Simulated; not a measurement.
# PW3: structure types compared, part 4 of 4

2 trial structures of PW3 are relaxed, then compared.

DFT PBE, scalar-relativistic, plane waves, PAW. The steps go on from the part before.

## (9) Rough relaxation on the coarse mesh (candidate B)

input.yaml

```yaml
crystal:
  lattice:
    - [3.8874749624, 0.0, 0.0]
    - [0.0, 3.8874749624, 0.0]
    - [0.0, 0.0, 3.8874749624]
  atoms:
    - { symbol: P, position: [0.0, 0.0, 0.0] }
    - { symbol: W, position: [0.0, 0.5, 0.5] }
    - { symbol: W, position: [0.5, 0.0, 0.5] }
    - { symbol: W, position: [0.5, 0.5, 0.0] }
basis:
  ecutwfc: 420
kpoints:
  mp_grid: { grid: [4, 4, 4] }
hamiltonian:
  xc: pbe
scf:
  occupations: { method: gaussian, width: 0.1 }
  lower_state_search: "off"
output:
  forces: true
  stress: true
  eigenvalues: true
relax:
  adjacent_minimum: "off"
  f_tol: 0.04
  max_steps: 70
  cell: { stress_tol: 0.4 }
```

The run is started by

```
$ dft run input.yaml --threads 1 --pin off --max-ram 2560MiB --backend cpu --events-out ev --progress --plain --runs-dir out
```

The program printed:

```text
Warning: RAYON_NUM_THREADS=1 ignored (pool sized by the plan → 1); use --threads N
Engine: dft, aarch64-unknown-linux-gnu
Pseudopotentials: kind: paw
Pseudopotential: P, paw, valence charge 5, recommended cutoff 420 eV (normal), P.paw
Pseudopotential: W, paw, valence charge 14, recommended cutoff 420 eV (normal), W.paw
Functional definition: PBE
  parameter kappa = 0.804
  parameter beta = 0.06672455060314922
  exchange = pbe_x(kappa = kappa, mu = beta*pi^2/3)
  correlation = pbe_c(beta = beta)
Crystal: 4 atoms, lattice volume = 58.749 Å³
Basis set: ecut = 420 eV, 1189 PW (Γ), exchange–correlation on 54×54×54 points (8 copies of the dense FFT grid, shifted against one another)
Bands: 29, of which v1, the nominal top of the filled ones, is band 24 counted from 1 (23 counted from 0)
Symmetry: 48 space group operations
Space group: Pm-3m (ITA 221), of the structure as read, at distance tolerance 3.9e-5 Å
k-points: 10 of 64
Non-local potential: P, projectors of the file, l = 0: 2, l = 1: 2, l = 2: 2
Non-local potential: W, projectors of the file, l = 0: 3, l = 1: 2, l = 2: 2, l = 3: 1
PAW form: soft (Blöchl's): semilocal exchange-correlation on the pseudo side does not see the compensation charge
PAW one-centre angular grid: P, 110 points (default); XC on 64 Gauss nodes
PAW one-centre angular grid: W, 590 points (default); XC on 64 Gauss nodes
Initial density: superposition of atomic densities (neutral atoms: chi_scale 0, normalization atom), corrected by the library's trained network
Initial wavefunctions: pseudopotential atomic-orbital guess
Functional: x = pbe(κ = 0.804, μ = 0.2195149727645171), c = pbe(β = 0.06672455060314922)
SCF iter   1: F=—  HF=-31908.133177 eV  |F-HF|=—  |Δ(HF+E_count)|=         —  Δρ=7.58e-3  dr2=1.93e-2  ethr=1.77e-3  ⟨swp⟩=5.0  Hψ=1208  notcnv=0
preconditioner: auto → Kerker (q_TF=auto, 2.629 Å⁻¹)  [metal: Δε(μ)=0.031 eV  Ē_g=6.070 eV  σ=0.100 eV  W_gap=0.17  n_scr=18 (ndim 8)  ℏωp=23.2 eV  f_vac=0.000  D(μ)=3.15/eV (n_scr^D=26)]
SCF iter   2: F=—  HF=-31908.130943 eV  |F-HF|=—  |Δ(HF+E_count)|=   2.23e-3  Δρ=4.34e-3  dr2=6.16e-3  ethr=4.12e-5  ⟨swp⟩=1.0  Hψ=370  notcnv=0
SCF iter   3: F=—  HF=-31908.130027 eV  |F-HF|=—  |Δ(HF+E_count)|=   9.16e-4  Δρ=4.14e-4  dr2=1.04e-4  ethr=1.31e-5  ⟨swp⟩=2.0  Hψ=381  notcnv=0
SCF iter   4: F=—  HF=-31908.130003 eV  |F-HF|=—  |Δ(HF+E_count)|=   2.43e-5  Δρ=1.02e-4  dr2=4.29e-6  ethr=2.21e-7  ⟨swp⟩=2.0  Hψ=376  notcnv=0
SCF iter   5: F=—  HF=-31908.130004 eV  |F-HF|=—  |Δ(HF+E_count)|=   1.02e-6  Δρ=1.68e-5  dr2=1.29e-7  ethr=9.14e-9  ⟨swp⟩=2.1  Hψ=356  notcnv=0
SCF iter   6: F=-31908.130004 eV  HF=-31908.130004 eV  |F-HF|=4.29e-10  |Δ(HF+E_count)|=   1.09e-8  Δρ=2.48e-6  dr2=1.65e-9  ethr=2.13e-10  ⟨swp⟩=5.6  Hψ=1099  notcnv=0
SCF 1 converged in 6 iterations: F = -31908.130004 eV  dr2 = 1.65e-9
relax step   1: F+E_penalty+E_count = -31908.13000377 eV  Δ(F+E_penalty+E_count) = +0.000e0 eV  max|allowed force component| = 1.988e-28 eV/Å  Δτ_max = 0.0000 Å  P = +7.530 GPa  Ω = 58.749 Å³  (6 SCF iters, dr2 threshold 1.00e-7 eV, accepted)
Crystal: 4 atoms, lattice volume = 63.013 Å³
Basis set: ecut = 420 eV, 1237 PW (Γ), exchange–correlation on 54×54×54 points (8 copies of the dense FFT grid, shifted against one another)
Initial density: handed on by an earlier stage of this run
Initial wavefunctions: those handed on with the density
iter 1 solved again at ethr=5.56e-5 eV; its pass at ethr=3.10e-3 eV (dr2=2.61e-2 eV) is discarded
SCF iter   1: F=—  HF=-31908.094234 eV  |F-HF|=—  |Δ(HF+E_count)|=         —  Δρ=4.25e-3  dr2=2.58e-2  ethr=5.56e-5  ⟨swp⟩=1.0  Hψ=1600  notcnv=0
preconditioner: auto → Kerker (q_TF=auto, 2.598 Å⁻¹)  [metal: Δε(μ)=0.076 eV  Ē_g=5.684 eV  σ=0.100 eV  W_gap=0.40  n_scr=18 (ndim 8)  ℏωp=22.4 eV  f_vac=0.000  D(μ)=3.36/eV (n_scr^D=26)]
SCF iter   2: F=—  HF=-31908.090591 eV  |F-HF|=—  |Δ(HF+E_count)|=   3.64e-3  Δρ=2.36e-3  dr2=8.23e-3  ethr=5.49e-5  ⟨swp⟩=1.3  Hψ=293  notcnv=0
SCF iter   3: F=—  HF=-31908.088661 eV  |F-HF|=—  |Δ(HF+E_count)|=   1.93e-3  Δρ=4.05e-4  dr2=1.50e-4  ethr=1.75e-5  ⟨swp⟩=2.0  Hψ=393  notcnv=0
SCF iter   4: F=—  HF=-31908.088638 eV  |F-HF|=—  |Δ(HF+E_count)|=   2.32e-5  Δρ=7.65e-5  dr2=3.49e-6  ethr=3.18e-7  ⟨swp⟩=2.0  Hψ=383  notcnv=0
iter 5 did not close the SCF: its close was put off for the readings that it lacked (scf_convergence_deferred on its scf_iter line)
SCF iter   5: F=-31908.088638 eV  HF=-31908.088638 eV  |F-HF|=2.21e-8  |Δ(HF+E_count)|=   5.43e-7  Δρ=1.26e-5  dr2=8.01e-8  ethr=7.42e-9  ⟨swp⟩=2.1  Hψ=399  notcnv=0
SCF iter   6: F=-31908.088638 eV  HF=-31908.088638 eV  |F-HF|=4.29e-10  |Δ(HF+E_count)|=   1.09e-8  Δρ=1.96e-6  dr2=1.66e-9  ethr=1.71e-10  ⟨swp⟩=2.2  Hψ=946  notcnv=0
SCF 2 converged in 6 iterations: F = -31908.088638 eV  dr2 = 1.66e-9
relax step   2: F+E_penalty+E_count = -31908.08863768 eV  Δ(F+E_penalty+E_count) = +4.137e-2 eV  max|allowed force component| = 7.593e-30 eV/Å  Δτ_max = 0.0000 Å  P = -9.408 GPa  Ω = 63.013 Å³  energy of the carried Pulay correction = -1.624e-3 eV  (6 SCF iters, dr2 threshold 4.00e-7 eV, rejected (line search))
Crystal: 4 atoms, lattice volume = 60.571 Å³
Basis set: ecut = 420 eV, 1213 PW (Γ), exchange–correlation on 54×54×54 points (8 copies of the dense FFT grid, shifted against one another)
iter 1 solved again at ethr=1.41e-5 eV; its pass at ethr=3.10e-3 eV (dr2=6.62e-3 eV) is discarded
SCF iter   1: F=—  HF=-31908.169763 eV  |F-HF|=—  |Δ(HF+E_count)|=         —  Δρ=2.31e-3  dr2=7.02e-3  ethr=1.41e-5  ⟨swp⟩=1.0  Hψ=1462  notcnv=0
preconditioner: auto → Kerker (q_TF=auto, 2.615 Å⁻¹)  [metal: Δε(μ)=0.016 eV  Ē_g=5.892 eV  σ=0.100 eV  W_gap=0.09  n_scr=18 (ndim 8)  ℏωp=22.9 eV  f_vac=0.000  D(μ)=3.22/eV (n_scr^D=26)]
SCF iter   2: F=—  HF=-31908.168786 eV  |F-HF|=—  |Δ(HF+E_count)|=   9.76e-4  Δρ=1.28e-3  dr2=2.23e-3  ethr=1.41e-5  ⟨swp⟩=1.5  Hψ=296  notcnv=0
SCF iter   3: F=—  HF=-31908.168268 eV  |F-HF|=—  |Δ(HF+E_count)|=   5.19e-4  Δρ=2.09e-4  dr2=3.96e-5  ethr=4.74e-6  ⟨swp⟩=2.0  Hψ=394  notcnv=0
SCF iter   4: F=—  HF=-31908.168265 eV  |F-HF|=—  |Δ(HF+E_count)|=   2.67e-6  Δρ=4.12e-5  dr2=9.90e-7  ethr=8.42e-8  ⟨swp⟩=2.0  Hψ=388  notcnv=0
SCF iter   5: F=—  HF=-31908.168257 eV  |F-HF|=—  |Δ(HF+E_count)|=   8.02e-6  Δρ=6.74e-6  dr2=2.55e-8  ethr=2.11e-9  ⟨swp⟩=2.0  Hψ=402  notcnv=0
SCF iter   6: F=-31908.168257 eV  HF=-31908.168257 eV  |F-HF|=1.38e-10  |Δ(HF+E_count)|=   4.46e-9  Δρ=1.13e-6  dr2=4.92e-10  ethr=5.45e-12  ⟨swp⟩=5.3  Hψ=1104  notcnv=0
SCF 3 converged in 6 iterations: F = -31908.168257 eV  dr2 = 4.92e-10
relax step   3: F+E_penalty+E_count = -31908.16825693 eV  Δ(F+E_penalty+E_count) = -3.825e-2 eV  max|allowed force component| = 6.705e-30 eV/Å  Δτ_max = 0.0000 Å  P = -0.501 GPa  Ω = 60.571 Å³  energy of the carried Pulay correction = -7.083e-4 eV  (6 SCF iters, accepted)
Crystal: 4 atoms, lattice volume = 60.454 Å³
iter 1 solved again at ethr=4.38e-8 eV; its pass at ethr=3.10e-3 eV (dr2=2.06e-5 eV) is discarded
SCF iter   1: F=—  HF=-31908.168488 eV  |F-HF|=—  |Δ(HF+E_count)|=         —  Δρ=1.13e-4  dr2=1.68e-5  ethr=4.38e-8  ⟨swp⟩=2.0  Hψ=1415  notcnv=0
preconditioner: auto → Kerker (q_TF=auto, 2.616 Å⁻¹)  [metal: Δε(μ)=0.030 eV  Ē_g=5.911 eV  σ=0.100 eV  W_gap=0.17  n_scr=18 (ndim 8)  ℏωp=22.9 eV  f_vac=0.000  D(μ)=3.25/eV (n_scr^D=26)]
SCF iter   2: F=—  HF=-31908.168492 eV  |F-HF|=—  |Δ(HF+E_count)|=   4.55e-6  Δρ=6.21e-5  dr2=5.17e-6  ethr=3.58e-8  ⟨swp⟩=1.5  Hψ=296  notcnv=0
iter 3 did not close the SCF: its close was put off for the readings that it lacked (scf_convergence_deferred on its scf_iter line)
SCF iter   3: F=-31908.168491 eV  HF=-31908.168491 eV  |F-HF|=1.12e-7  |Δ(HF+E_count)|=   1.32e-6  Δρ=1.15e-5  dr2=1.61e-7  ethr=1.10e-8  ⟨swp⟩=2.0  Hψ=385  notcnv=0
iter 4 did not close the SCF: its close was put off for the readings that it lacked (scf_convergence_deferred on its scf_iter line)
SCF iter   4: F=-31908.168491 eV  HF=-31908.168491 eV  |F-HF|=4.53e-9  |Δ(HF+E_count)|=   4.52e-8  Δρ=3.11e-6  dr2=6.79e-9  ethr=3.42e-10  ⟨swp⟩=2.0  Hψ=397  notcnv=0
iter 5 did not close the SCF: its close was put off for the readings that it lacked (scf_convergence_deferred on its scf_iter line)
SCF iter   5: F=-31908.168491 eV  HF=-31908.168491 eV  |F-HF|=6.18e-11  |Δ(HF+E_count)|=   1.69e-9  Δρ=4.74e-7  dr2=1.47e-10  ethr=1.45e-11  ⟨swp⟩=2.0  Hψ=398  notcnv=0
SCF iter   6: F=-31908.168491 eV  HF=-31908.168491 eV  |F-HF|=7.28e-12  |Δ(HF+E_count)|=  3.27e-11  Δρ=9.35e-8  dr2=4.28e-12  ethr=1.00e-12  ⟨swp⟩=1.0  Hψ=651  notcnv=0
SCF 4 converged in 6 iterations: F = -31908.168491 eV  dr2 = 4.28e-12
relax step   4: F+E_penalty+E_count = -31908.16849090 eV  Δ(F+E_penalty+E_count) = -2.340e-4 eV  max|allowed force component| = 5.673e-29 eV/Å  Δτ_max = 0.0000 Å  P = -0.017 GPa  Ω = 60.454 Å³  energy of the carried Pulay correction = -6.635e-4 eV  (6 SCF iters, dr2 threshold 4.00e-7 eV, accepted)
Initial wavefunctions: pseudopotential atomic-orbital guess (no wavefunctions were taken with the density)
iter 1 solved again at ethr=4.48e-8 eV; its pass at ethr=3.10e-3 eV (dr2=2.11e-5 eV) is discarded
SCF iter   1: F=—  HF=-31908.169099 eV  |F-HF|=—  |Δ(HF+E_count)|=         —  Δρ=2.11e-4  dr2=8.68e-7  ethr=4.48e-8  ⟨swp⟩=3.1  Hψ=1954  notcnv=0
preconditioner: auto → Kerker (q_TF=auto, 2.616 Å⁻¹)  [metal: Δε(μ)=0.031 eV  Ē_g=5.911 eV  σ=0.100 eV  W_gap=0.17  n_scr=18 (ndim 8)  ℏωp=22.9 eV  f_vac=0.000  D(μ)=3.25/eV (n_scr^D=26)]
SCF iter   2: F=—  HF=-31908.169140 eV  |F-HF|=—  |Δ(HF+E_count)|=   4.17e-5  Δρ=1.08e-4  dr2=2.35e-7  ethr=1.85e-9  ⟨swp⟩=1.2  Hψ=300  notcnv=0
iter 3 did not close the SCF: its close was put off for the readings that it lacked (scf_convergence_deferred on its scf_iter line)
SCF iter   3: F=-31908.169152 eV  HF=-31908.169152 eV  |F-HF|=8.51e-10  |Δ(HF+E_count)|=   1.15e-5  Δρ=1.59e-6  dr2=2.96e-10  ethr=4.99e-10  ⟨swp⟩=2.0  Hψ=527  notcnv=0
iter 4 did not close the SCF: its close was put off for the readings that it lacked (scf_convergence_deferred on its scf_iter line)
SCF iter   4: F=-31908.169152 eV  HF=-31908.169152 eV  |F-HF|=2.18e-11  |Δ(HF+E_count)|=  8.73e-10  Δρ=2.95e-7  dr2=2.19e-11  ethr=1.00e-12  ⟨swp⟩=2.4  Hψ=404  notcnv=0
iter 5 did not close the SCF: its close was put off for the readings that it lacked (scf_convergence_deferred on its scf_iter line)
SCF iter   5: F=-31908.169152 eV  HF=-31908.169152 eV  |F-HF|=1.09e-11  |Δ(HF+E_count)|=  3.64e-12  Δρ=4.03e-8  dr2=6.57e-13  ethr=1.00e-12  ⟨swp⟩=1.0  Hψ=290  notcnv=0
iter 6 did not close the SCF: its close was put off for the readings that it lacked (scf_convergence_deferred on its scf_iter line)
SCF iter   6: F=-31908.169152 eV  HF=-31908.169152 eV  |F-HF|=1.46e-11  |Δ(HF+E_count)|=  1.09e-11  Δρ=6.51e-9  dr2=1.74e-14  ethr=1.00e-12  ⟨swp⟩=1.0  Hψ=290  notcnv=0
SCF iter   7: F=-31908.169152 eV  HF=-31908.169152 eV  |F-HF|=1.46e-11  |Δ(HF+E_count)|=  2.55e-11  Δρ=1.81e-9  dr2=2.61e-15  ethr=1.00e-12  ⟨swp⟩=1.0  Hψ=620  notcnv=0
SCF 5 converged in 7 iterations: F = -31908.169152 eV  dr2 = 2.61e-15
relax step   5: F+E_penalty+E_count = -31908.16915190 eV  Δ(F+E_penalty+E_count) = -6.610e-4 eV  max|allowed force component| = 5.548e-29 eV/Å  Δτ_max = 0.0000 Å  P = -0.015 GPa  Ω = 60.454 Å³  stress off target by 1.53e-2 GPa  SCF on the basis re-selected at this cell (its energy is not comparable with the rows above)  (7 SCF iters)
basis re-selected at this cell: Δ(F+E_penalty+E_count) = -6.610e-4 eV, ΔP = +0.001 GPa vs the last step (what re-selecting the basis moved, of the pressure what is left beyond the Pulay correction that the steps carried, after the strain that the cell walked since its last selection, with what the two solves' SCF thresholds leave and, on support functions, any second-order correction that the steps lacked; it is no measure of the basis error at this ecutwfc). This SCF's stress stands 1.53e-2 GPa from its target on what of the cell is left free (relax.cell.stress_tol is 4.00e-1 GPa) and its largest allowed force component is 5.55e-29 eV/Å (relax.f_tol is 4.00e-2 eV/Å): within both
SCF converged after 7 iterations
Free energy (F): -31908.169152 eV
Harris-Foulkes:  -31908.169152 eV  (|F-HF|=1.46e-11)
Internal energy: -31908.152928 eV  (E = F + TS)
E sigma→0 (E₀):  -31908.161040 eV
Entropy (-TS):   -0.016224 eV (-4.056 meV/atom)
Fermi energy:    21.181690 eV
--- Per-component energies (eV) ---
  E_band       = -252.553965
  E_kinetic    = 1427.136619
  E_local      = -2156.143505  (includes V_loc(G=0)·N_el)
  E_nonlocal   = 37.436407
  E_hartree    = 801.033947
  E_xc         = -863.664332
  E_vxc        = -779.252267  (∫ρ·V_xc dr)
  E_paw        = -26257.790335  (= ΣΔE_a)
  E_vpaw       = -383.798939  (= ΣTr[D̂ρ^β])
  E_aug_tail   = -0.000173  (compensation charges beyond the density's cutoff)
  E_ewald      = -4896.161557
  E_smearing   = -0.016224  (= −TS)
  E_closure    = -0.000000  (closes the sum)
  Σ components = -31908.169152   (vs F -31908.169152, Δ=0.00e0)
--- Forces (eV/Å), atoms counted from 1 ---
  atom   1  P     -0.00000000     0.00000000     0.00000000
  atom   2  W     -0.00000000     0.00000000     0.00000000
  atom   3  W      0.00000000    -0.00000000     0.00000000
  atom   4  W      0.00000000     0.00000000    -0.00000000
  max |Σ_I F_I| component: 6.42e-29 eV/Å
--- Stress (GPa, compression-positive) ---
       -0.015284       0.000000      -0.000000
        0.000000      -0.015284       0.000000
       -0.000000       0.000000      -0.015284
  P = ⅓ Tr σ = -0.0153 GPa (-0.153 kbar)
--- Band table (eV; the first three rows and the last of 10) ---
  k-point 0: bands = ["-53.2049", "-53.0518", "-53.0518", "-17.9400", "-17.9400", "-17.9400", "-17.3657", "-17.3657", "-17.3657", "-16.9206", "-16.9206", "-16.9206", "7.1357", "13.5360", "15.7034", "15.7034", "16.2578", "16.2578", "16.2578", "17.6571", "17.6571", "17.6571", "21.2289", "21.2289", "21.2289", "21.4211", "24.0800", "24.0800", "25.7938"]
  k-point 1: bands = ["-53.1854", "-53.0713", "-53.0516", "-17.8608", "-17.8608", "-17.8174", "-17.3975", "-17.3975", "-17.3772", "-17.0813", "-16.9761", "-16.9761", "7.7165", "13.6194", "14.7489", "15.8400", "15.8400", "16.5778", "16.5944", "18.2123", "18.2290", "18.2290", "20.4659", "22.3332", "22.3332", "22.5397", "22.7793", "23.8687", "24.0879"]
  k-point 2: bands = ["-53.1539", "-53.1028", "-53.0514", "-17.7490", "-17.7490", "-17.5800", "-17.4624", "-17.4624", "-17.3887", "-17.3565", "-17.0311", "-17.0311", "8.5536", "12.2622", "15.4897", "15.4897", "15.6673", "17.0757", "18.0097", "19.4229", "19.4229", "19.6004", "19.6082", "20.8360", "21.1607", "21.2454", "21.2454", "21.8443", "24.4251"]
  k-point 9: bands = ["-53.1021", "-53.1021", "-53.1021", "-18.2021", "-17.9111", "-17.9111", "-17.9111", "-17.0271", "-17.0271", "-17.0271", "-16.8967", "-16.8967", "8.4463", "15.1980", "15.1980", "15.1980", "16.1448", "16.1448", "16.1448", "19.3702", "19.3702", "19.3702", "20.9384", "20.9384", "20.9384", "21.4276", "21.7788", "22.2364", "22.2364"]
--- Relaxed structure (4 steps of the walk, 3 accepted, 1 SCFs on fresh bases) ---
  F+E_penalty+E_count = -31908.16915190 eV   max|allowed force component| = 5.548e-29 eV/Å   (the final SCF, on the basis selected at the relaxed cell)
  cell:  # Å, volume = 60.4544 Å³
    - [3.924726390864394, 7.222237291452133e-35, -1.2839532962581574e-34]
    - [2.6481536735324493e-34, 3.924726390864394, 6.419766481290786e-35]
    - [0.0, 6.419766481290786e-35, 3.924726390864394]
  atoms:
    - { symbol: P, position: [7.603557519404079e-47, 1.1264529658376413e-46, 3.126535047075611e-64] }
    - { symbol: W, position: [6.569655657406617e-48, 0.49999999999999994, 0.49999999999999994] }
    - { symbol: W, position: [0.49999999999999994, -1.3329879438642807e-46, 0.49999999999999994] }
    - { symbol: W, position: [0.49999999999999994, 0.49999999999999994, -9.385413279488745e-48] }
```

Wall time 5.8 s (1 thread of Arm Neoverse V2, shared host); peak memory 0.3 GiB.

Step by step:

| step | energy from step 1 (eV/cell) | largest force component (eV/Å) | pressure (GPa) | volume (Å³) |
| --- | --- | --- | --- | --- |
| 1 | 0.0000 | 0.0000 | 7.53 | 58.75 |
| 2 | 0.0414 | 0.0000 | -9.41 | 63.01 |
| 3 | -0.0383 | 0.0000 | -0.50 | 60.57 |
| 4 | -0.0385 | 0.0000 | -0.02 | 60.45 |
| 5 | -0.0391 | 0.0000 | -0.02 | 60.45 |

Step 1 is the start. Step 5 repeats the geometry before it on a plane-wave basis chosen anew for that cell, so its energy need not be comparable with the rows above. Step 2 was tried and not accepted.

|  | before | after | change |
| --- | --- | --- | --- |
| a (Å) | 3.887 | 3.925 | +1.0 % |
| b (Å) | 3.887 | 3.925 | +1.0 % |
| c (Å) | 3.887 | 3.925 | +1.0 % |
| volume (Å³/atom) | 14.69 | 15.11 | +2.9 % |
| shortest distance (Å) | 2.749 | 2.775 | +1.0 % |
| space group (0.01 Å) | Pm-3m | Pm-3m | same |

The run keeps the 48 symmetry operations of the start, so it could not have lowered the symmetry.

## (10) The relaxation (candidate B)

input.yaml

```yaml
crystal:
  lattice:
    - [3.9247263909, 0.0, 0.0]
    - [0.0, 3.9247263909, 0.0]
    - [0.0, 0.0, 3.9247263909]
  atoms:
    - { symbol: P, position: [0.0, 0.0, 0.0] }
    - { symbol: W, position: [0.0, 0.5, 0.5] }
    - { symbol: W, position: [0.5, 0.0, 0.5] }
    - { symbol: W, position: [0.5, 0.5, 0.0] }
basis:
  ecutwfc: 420
kpoints:
  mp_grid: { grid: [12, 12, 12] }
hamiltonian:
  xc: pbe
scf:
  occupations: { method: gaussian, width: 0.1 }
output:
  forces: true
  stress: true
  eigenvalues: true
relax:
  adjacent_minimum: "off"
  f_tol: 0.01
  max_steps: 80
  cell: { stress_tol: 0.05 }
```

The run is started by

```
$ dft run input.yaml --threads 1 --pin off --max-ram 2560MiB --backend cpu --events-out ev --progress --plain --runs-dir out
```

The program printed (excerpt; [...] marks lines left out):

```text
Warning: RAYON_NUM_THREADS=1 ignored (pool sized by the plan → 1); use --threads N
[...]
[... 4 set-up lines as earlier in the session ...]
[...]
Crystal: 4 atoms, lattice volume = 60.454 Å³
[...]
  cell:  # Å, volume = 60.5695 Å³
    - [3.9272142752734545, 1.2839532962581572e-34, -3.209883240645393e-35]
    - [9.62964972193618e-35, 3.9272142752734545, 0.0]
    - [-3.209883240645393e-35, 0.0, 3.9272142752734545]
  atoms:
    - { symbol: P, position: [-2.3593701848214645e-47, 1.452814153215188e-48, 1.8596021161154402e-48] }
    - { symbol: W, position: [-1.2789179137791156e-48, 0.5, 0.5] }
    - { symbol: W, position: [0.5, 7.563924129560914e-49, 0.5] }
    - { symbol: W, position: [0.5, 0.5, -1.858907855869122e-48] }
```

It took 33 s on 1 thread of Arm Neoverse V2, shared host; peak memory 0.4 GiB.

Relaxation path:

| step | E - E(step 1) (eV/cell) | largest force component (eV/Å) | pressure (GPa) | volume (Å³) |
| --- | --- | --- | --- | --- |
| 1 | 0.0000 | 0.0000 | 0.48 | 60.45 |
| 2 | 0.0004 | 0.0000 | -0.81 | 60.77 |
| 3 | -0.0001 | 0.0000 | 0.00 | 60.57 |
| 4 | -0.0002 | 0.0000 | 0.00 | 60.57 |

Step 1 is the start. Step 4 repeats the geometry before it on a plane-wave basis chosen anew for that cell, so its energy need not be comparable with the rows above. Step 2 was tried and not accepted.

|  | before | after | change |
| --- | --- | --- | --- |
| a (Å) | 3.925 | 3.927 | +0.1 % |
| b (Å) | 3.925 | 3.927 | +0.1 % |
| c (Å) | 3.925 | 3.927 | +0.1 % |
| volume (Å³/atom) | 15.11 | 15.14 | +0.2 % |
| shortest distance (Å) | 2.775 | 2.777 | +0.1 % |
| space group (0.01 Å) | Pm-3m | Pm-3m | same |

The run keeps the 48 symmetry operations of the start, so it could not have lowered the symmetry.

## (11) Results

This closing draws on all 4 parts.

Formation energies count from the elements, computed with the same settings in runs not shown here.

| candidate | start | space group at the end | atoms | volume (Å³/atom) | energy above the lowest (meV/atom) | gap on the mesh (eV) | formation energy (eV/atom) |
| --- | --- | --- | --- | --- | --- | --- | --- |
| B | Cu3Au (L1_2) type (Pm-3m, No. 221) | Pm-3m | 4 | 15.14 | 0.0 | 0.00 | +0.515 |
| A | Li3N type (P6/mmm, No. 191) | P6/mmm | 4 | 18.79 | 755.2 | 0.00 | +1.270 |

B (Pm-3m) is lowest, 755 meV/atom under A. The ranking holds among these candidates alone. The lowest formation energy here, +0.51 eV/atom, is positive, so the elements lie lower than the structures tried; another structure of the compound can lie lower. The runs treat W without spin-orbit coupling.
